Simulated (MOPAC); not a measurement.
# PM6-D3H4 (COSMO ε = 40, solvent radius 1 angstrom, surface segments 162) run of C2H8FGeN (SMILES [CH3][GeH]([NH2])[CH2]F)

Wanted: a short trajectory of C2H8FGeN. 

Program for the calculation: MOPAC 23.2.5.

10 further runs of the same task are left out: 2 that didn't finish, 8 set aside as unsound or not needed.

### 1 Starting point

C2H8FGeN has 13 atoms, charge 0, and is taken as a singlet. As SMILES, `[CH3][GeH]([NH2])[CH2]F`. All atoms were displaced at random from a relaxed shape. The run starts from this shape.

Bond lengths: C1–Ge2 1.869 Å, Ge2–N3 1.834 Å, Ge2–C4 1.976 Å, C4–F5 1.391 Å, C1–H6 1.163 Å, C1–H7 1.085 Å, C1–H8 1.109 Å, Ge2–H9 1.615 Å, N3–H10 0.963 Å, N3–H11 1.072 Å, C4–H12 1.040 Å, C4–H13 1.214 Å. Some angles: C1–Ge2–N3 107.5°, C1–Ge2–C4 113.5°, N3–Ge2–C4 107.3°, Ge2–C4–F5 107.7°, C1–Ge2–H9 112.1°, N3–Ge2–H9 109.1°, C4–Ge2–H9 107.2°, Ge2–C1–H6 110.8°, Ge2–C1–H7 109.9°, Ge2–C1–H8 109.6°.

### 2 A short trajectory at PM6-D3H4 (COSMO ε = 40, solvent radius 1 angstrom, surface segments 162)

Contents of c2h8fgen.mop:

```
pm6-d3h4 shift=50 drc eps=40 rsolv=1.0 itry=300 ++
cycles=26 nspa=162 t-priority=0.5 aux(precision=6) t=10m threads=1

[CH3][GeH]([NH2])[CH2]F
C     -1.668208 +1    -0.571803 +1     0.127249 +1
Ge     0.140859 +1    -0.277104 +1     0.495112 +1
N      1.107594 +1    -1.495326 +1    -0.477054 +1
C      0.767575 +1     1.522734 +1    -0.028310 +1
F      0.406689 +1     1.727328 +1    -1.355676 +1
H     -2.334700 +1     0.193801 +1     0.695002 +1
H     -1.966706 +1    -1.545268 +1     0.501961 +1
H     -1.864066 +1    -0.383344 +1    -0.948204 +1
H      0.479218 +1    -0.462618 +1     2.062888 +1
H      1.044852 +1    -1.310308 +1    -1.420249 +1
H      2.142790 +1    -1.303659 +1    -0.277516 +1
H      1.761904 +1     1.720764 +1     0.204865 +1
H      0.052197 +1     2.312362 +1     0.553719 +1
```

Launch:

```
$ mopac c2h8fgen.mop
```

c2h8fgen.out:

```text
MOPAC v23.2.5
PM6-D3H4 CALCULATION RESULTS

 *  PM6-D3H4   - CORRECT DISPERSION AND HYDROGEN BOND TERMS USING THE D3H4 METHOD
 *  EPS=40     - USE COSMO IMPLICIT SOLVATION MODEL
 *  RSOLV=  1.000
 *  NSPA=  162
 *  DRC        - DYNAMIC REACTION COORDINATE CALCULATION
 *  THREADS=1  - MULTI-THREADING NOT USED
 *  CYCLES=    - DO A MAXIMUM OF 26 STEPS
 *  SHIFT      - A DAMPING FACTOR OF   50.00 DEFINED
 *  ITRY=      - DO A MAXIMUM OF   300 ITERATIONS FOR SCF
 *  AUX        - OUTPUT AUXILIARY INFORMATION
 *  T-PRIOR    - TIME TAKES PRIORITY IN DRC
pm6-d3h4 shift=50 drc eps=40 rsolv=1.0 itry=300 cycles=26 nspa=162 t-priority=0.5 aux(precision=6) t=10m threads=1

 [CH3][GeH]([NH2])[CH2]F
   ATOM   CHEMICAL          X               Y               Z
  NUMBER   SYMBOL      (ANGSTROMS)     (ANGSTROMS)     (ANGSTROMS)

     1       C         -1.66820800  *  -0.57180300  *   0.12724900  *
     2      Ge          0.14085900  *  -0.27710400  *   0.49511200  *
     3       N          1.10759400  *  -1.49532600  *  -0.47705400  *
     4       C          0.76757500  *   1.52273400  *  -0.02831000  *
     5       F          0.40668900  *   1.72732800  *  -1.35567600  *
     6       H         -2.33470000  *   0.19380100  *   0.69500200  *
     7       H         -1.96670600  *  -1.54526800  *   0.50196100  *
     8       H         -1.86406600  *  -0.38334400  *  -0.94820400  *
     9       H          0.47921800  *  -0.46261800  *   2.06288800  *
    10       H          1.04485200  *  -1.31030800  *  -1.42024900  *
    11       H          2.14279000  *  -1.30365900  *  -0.27751600  *
    12       H          1.76190400  *   1.72076400  *   0.20486500  *
    13       H          0.05219700  *   2.31236200  *   0.55371900  *

          CARTESIAN COORDINATES

    NO.       ATOM           X           Y           Z

     1         C         -1.6682     -0.5718      0.1272
     2        Ge          0.1409     -0.2771      0.4951
     3         N          1.1076     -1.4953     -0.4771
     4         C          0.7676      1.5227     -0.0283
     5         F          0.4067      1.7273     -1.3557
     6         H         -2.3347      0.1938      0.6950
     7         H         -1.9667     -1.5453      0.5020
     8         H         -1.8641     -0.3833     -0.9482
     9         H          0.4792     -0.4626      2.0629
    10         H          1.0449     -1.3103     -1.4202
    11         H          2.1428     -1.3037     -0.2775
    12         H          1.7619      1.7208      0.2049
    13         H          0.0522      2.3124      0.5537

           Empirical Formula: C2 H8 N Ge F  =    13 atoms

      MOLECULAR POINT GROUP   :   C1

      RHF CALCULATION, NO. OF DOUBLY OCCUPIED LEVELS = 16

 TIME PRIORITY, INTERVAL = 0.50 FEMTOSECONDS

 FEMTOSECONDS  POINT  POTENTIAL + KINETIC  =   TOTAL     ERROR    REF%   MOVEMENT
     0.000       1   -33.96367    0.00000   -33.96367   0.00000     1   %  0.0000
     0.500       5   -34.49109    0.52619   -33.96490  -0.00122     2   %  0.0133
     1.000       5   -35.96698    1.85891   -34.10808  -0.14440     3   %  0.0535
     1.500      12   -37.96793    4.00804   -33.95990   0.00378     4   %  0.1160
     2.000      14   -40.20180    6.23959   -33.96221   0.00147     5   %  0.1999
     2.500      17   -42.18743    8.22598   -33.96145   0.00223     6   %  0.3003
     3.000      20   -43.56179    9.59479   -33.96701  -0.00332     7   %  0.4122
     3.500      23   -44.10538   10.13570   -33.96968  -0.00599     8   %  0.5305
     4.000      26   -43.79705    9.82785   -33.96920  -0.00551     9   %  0.6495
     4.500      30   -42.77779    8.81349   -33.96430  -0.00061    10   %  0.7640
     5.000      32   -41.38175    7.41841   -33.96334   0.00036    11   %  0.8691
     5.500      35   -40.03294    6.06657   -33.96638  -0.00268    12   %  0.9608
     6.000      37   -39.11286    5.13877   -33.97410  -0.01040    13   %  1.0363
     6.500      39   -38.91038    4.96169   -33.94869   0.01501    14   %  1.0943
     7.000      41   -39.55095    5.60038   -33.95057   0.01313    15   %  1.1346
     7.500      42   -40.98348    7.01005   -33.97343  -0.00972    16   %  1.1591
     8.000      44   -42.82406    8.87759   -33.94647   0.01724    17   %  1.1711
     8.500      47   -44.68128   10.72145   -33.95983   0.00389    18   %  1.1755
     9.000      49   -46.07162   12.10779   -33.96383  -0.00011    19   %  1.1779
     9.500      53   -46.65345   12.69724   -33.95621   0.00751    20   %  1.1839
    10.000      56   -46.29905   12.34018   -33.95887   0.00486    21   %  1.1976
    10.500      59   -45.10200   11.12776   -33.97424  -0.01051    22   %  1.2216
    11.000      62   -43.31596    9.34977   -33.96619  -0.00246    23   %  1.2583
    11.500      64   -41.38609    7.41970   -33.96639  -0.00265    24   %  1.3029
    12.000      66   -39.71546    5.74844   -33.96702  -0.00328    25   %  1.3488
    12.500      68   -38.65139    4.68715   -33.96424  -0.00050    26   %  1.3938

 *                    *
 * JOB ENDED NORMALLY *
 *                    *

 TOTAL JOB TIME:             1.05 SECONDS

 == MOPAC DONE ==
```

It took 1.4 s on 1 thread of Arm Neoverse N1, shared host.

Step by step:

| step | potential energy change (eV) |
| --- | --- |
| 0 | 0.0000 |
| 2 | -0.0869 |
| 4 | -0.2705 |
| 6 | -0.4162 |
| 8 | -0.4264 |
| 10 | -0.3217 |
| 12 | -0.2233 |
| 14 | -0.2423 |
| 16 | -0.3842 |
| 18 | -0.5251 |
| 20 | -0.5349 |
| 22 | -0.4056 |
| 24 | -0.2494 |
| 25 | -0.2033 |
